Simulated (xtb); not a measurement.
# GFN1-xTB run of C3H6FSi (SMILES [H]/[C]=C\C[SiH2]F)


Program for the calculation: xtb 6.7.1.

1 further run of the same task is left out (it didn't finish).

### 1 The molecule

C3H6FSi: 11 atoms, total charge 0, spin state doublet. As SMILES, `[H]/[C]=C\C[SiH2]F`. The shape is that of a GFN2-xTB optimisation. This is one conformer, not always the lowest.

Bond lengths: C1–C2 1.290 Å, C2–C3 1.519 Å, C3–Si4 1.900 Å, Si4–F5 1.615 Å, C1–H6 1.065 Å, C2–H7 1.084 Å, C3–H8 1.091 Å, C3–H9 1.093 Å, Si4–H10 1.454 Å, Si4–H11 1.456 Å. Some angles: C1–C2–C3 125.9°, C2–C3–Si4 111.7°, C3–Si4–F5 106.6°, C1–C2–H7 120.7°, C3–C2–H7 113.4°, C2–C1–H6 139.0°, C2–C3–H8 109.3°, C2–C3–H9 108.1°, Si4–C3–H8 110.3°, Si4–C3–H9 110.0°.

### 2 The energy at GFN1-xTB

coord

```
$coord
     -0.187838776788      3.705941903004      2.387158732411  c
     -0.789319704995      2.398251424763      0.420558549035  c
     -1.170005032801     -0.446523385988      0.343816771114  c
      1.365988529186     -2.074673620443     -1.606834123769  si
      0.753547189456     -5.062878644052     -1.516902057498  f
      0.234533909327      3.415585483955      4.332480599623  h
     -1.084589411968      3.307606533194     -1.390781735941  h
     -1.176033259138     -1.187277129580      2.268729596181  h
     -3.031933286133     -0.821407254591     -0.465666311630  h
      3.867570178443     -1.820486559419     -0.499379025694  h
      1.218098562673     -1.414119853580     -4.273180993833  h
$end
```

Launch:

```bash
$ xtb --chrg 0 --uhf 1 --sp --gfn 1 -P 1 -- coord > coord.out 2> xtb.err
```

What it wrote:

```text
* xtb version 6.7.1
[...]
          :  # basis functions                  38          :
[...]
          :  # electrons                        29          :
[...]
          :  Hamiltonian                  GFN1-xTB          :
[...]
          :  net charge                          0          :
          :  unpaired electrons                  1          :
[...]
   *** convergence criteria satisfied after 10 iterations ***
[...]
         ::                     SUMMARY                     ::
         :::::::::::::::::::::::::::::::::::::::::::::::::::::
         :: total energy             -16.528025036920 Eh    ::
         :: gradient norm              0.025769437355 Eh/a0 ::
         :: HOMO-LUMO gap              3.483590975756 eV    ::
         ::.................................................::
         :: SCC energy               -16.709918770139 Eh    ::
         :: -> electrostatic           0.013758974159 Eh    ::
         :: repulsion energy           0.185485649715 Eh    ::
         :: dispersion energy         -0.003591916496 Eh    ::
         :: halogen bond corr.         0.000000000000 Eh    ::
         :: add. restraining           0.000000000000 Eh    ::
         :: total charge              -0.000000000000 e     ::
         :::::::::::::::::::::::::::::::::::::::::::::::::::::
[...]
        15        1.0000           -0.3531530              -9.6098 (HOMO)
        16                         -0.2251334              -6.1262 (LUMO)
[...]
     #   Z sym  total        # sym  WBO       # sym  WBO       # sym  WBO
 ---------------------------------------------------------------------------
     1   6 c    3.287 --     2 c    2.070     6 h    0.990     3 c    0.111
     2   6 c    3.991 --     1 c    2.070     7 h    0.940     3 c    0.918
     3   6 c    3.953 --     4 si   1.004     8 h    0.933     9 h    0.920
                             2 c    0.918     1 c    0.111
     4  14 si   4.343 --     5 f    1.280     3 c    1.004    10 h    0.932
                            11 h    0.931
     5   9 f    1.321 --     4 si   1.280
     6   1 h    1.005 --     1 c    0.990
     7   1 h    1.011 --     2 c    0.940
     8   1 h    1.003 --     3 c    0.933
     9   1 h    1.003 --     3 c    0.920
    10   1 h    0.994 --     4 si   0.932
    11   1 h    0.994 --     4 si   0.931
[...]
          | TOTAL ENERGY              -16.528025036920 Eh   |
          | GRADIENT NORM               0.025769437355 Eh/α |
          | HOMO-LUMO GAP               3.483590975756 eV   |
           -------------------------------------------------
[...]
```

Standard error:

```text
normal termination of xtb
```

It took 0.021 s on 1 thread of AMD EPYC 9R45 (Zen 5), shared host.

### 3 A single-point energy at GFN1-xTB (ddCOSMO ch2cl2)

xtb.inp

```
$chrg 0
$spin 1
$end
```

struc.tmol

```
$coord
     -0.187838776788      3.705941903004      2.387158732411  c
     -0.789319704995      2.398251424763      0.420558549035  c
     -1.170005032801     -0.446523385988      0.343816771114  c
      1.365988529186     -2.074673620443     -1.606834123769  si
      0.753547189456     -5.062878644052     -1.516902057498  f
      0.234533909327      3.415585483955      4.332480599623  h
     -1.084589411968      3.307606533194     -1.390781735941  h
     -1.176033259138     -1.187277129580      2.268729596181  h
     -3.031933286133     -0.821407254591     -0.465666311630  h
      3.867570178443     -1.820486559419     -0.499379025694  h
      1.218098562673     -1.414119853580     -4.273180993833  h
$end
```

Launch:

```bash
$ xtb struc.tmol --cosmo ch2cl2 --gfn1 --sp --input xtb.inp -P 1 > xtb.out
```

What it wrote:

```text
* xtb version 6.7.1
[...]
      * Solvation model:               COSMO
        Solvent                        ch2cl2
[...]
        Solvent mass                       8.4930E+01 g/mol
[...]
          :  # basis functions                  38          :
[...]
          :  # electrons                        29          :
[...]
          :  Hamiltonian                  GFN1-xTB          :
[...]
          :  net charge                          0          :
          :  unpaired electrons                  1          :
[...]
   *** convergence criteria satisfied after 11 iterations ***
[...]
         ::                     SUMMARY                     ::
         :::::::::::::::::::::::::::::::::::::::::::::::::::::
         :: total energy             -16.542245342864 Eh    ::
         :: total w/o Gsasa/hb       -16.530226611239 Eh    ::
         :: gradient norm              0.021622722830 Eh/a0 ::
         :: HOMO-LUMO gap              3.507179802427 eV    ::
         ::.................................................::
         :: SCC energy               -16.724139076083 Eh    ::
         :: -> electrostatic           0.016296824375 Eh    ::
         :: -> Gsolv                  -0.014511033866 Eh    ::
         ::    -> Gelec               -0.002492302242 Eh    ::
         ::    -> Gsasa               -0.012018731625 Eh    ::
         ::    -> Ghb                  0.000000000000 Eh    ::
         ::    -> Gshift               0.000000000000 Eh    ::
         :: repulsion energy           0.185485649715 Eh    ::
         :: dispersion energy         -0.003591916496 Eh    ::
         :: halogen bond corr.         0.000000000000 Eh    ::
[...]
        15        1.0000           -0.3503826              -9.5344 (HOMO)
        16                         -0.2214961              -6.0272 (LUMO)
[...]
     #   Z sym  total        # sym  WBO       # sym  WBO       # sym  WBO
 ---------------------------------------------------------------------------
     1   6 c    3.292 --     2 c    2.072     6 h    0.991     3 c    0.114
     2   6 c    3.991 --     1 c    2.072     7 h    0.939     3 c    0.917
     3   6 c    3.953 --     4 si   1.005     8 h    0.932     9 h    0.917
                             2 c    0.917     1 c    0.114
     4  14 si   4.317 --     5 f    1.252     3 c    1.005    10 h    0.932
                            11 h    0.931
     5   9 f    1.292 --     4 si   1.252
     6   1 h    1.006 --     1 c    0.991
     7   1 h    1.010 --     2 c    0.939
     8   1 h    1.002 --     3 c    0.932
     9   1 h    1.002 --     3 c    0.917
    10   1 h    0.994 --     4 si   0.932
    11   1 h    0.994 --     4 si   0.931
[...]
          | TOTAL ENERGY              -16.542245342864 Eh   |
          | GRADIENT NORM               0.021622722830 Eh/α |
          | HOMO-LUMO GAP               3.507179802427 eV   |
           -------------------------------------------------
[...]
```

Standard error:

```text
normal termination of xtb
```

It took 0.066 s on 1 thread of AMD EPYC 9R45 (Zen 5), shared host.

### 4 What came out

Level: GFN1-xTB.

| quantity | value |
| --- | --- |
| gas phase: total energy | -16.52803 Eh |
| gas phase: dipole moment | 0.53 D |
| gas phase: HOMO energy (partly filled) | -9.61 eV |
| gas phase: LUMO energy | -6.13 eV |
| gas phase: dispersion energy | -9.43 kJ/mol |
| ddCOSMO, ch2cl2: total energy | -16.54225 Eh |
| ddCOSMO, ch2cl2: dipole moment | 0.58 D |
| ddCOSMO, ch2cl2: HOMO energy (partly filled) | -9.53 eV |
| ddCOSMO, ch2cl2: LUMO energy | -6.03 eV |
| ddCOSMO, ch2cl2: dispersion energy | -9.43 kJ/mol |
| ddCOSMO, ch2cl2: solvent term in the energy | -38.1 kJ/mol |
| energy change from gas to solvent at fixed shape | -0.387 eV |

The solvent model (ddCOSMO, ch2cl2) lowers the energy by 0.39 eV (−37.3 kJ/mol) at the same shape. Mulliken charges (gas phase) run from -0.23 on F5 to +0.40 on Si4.
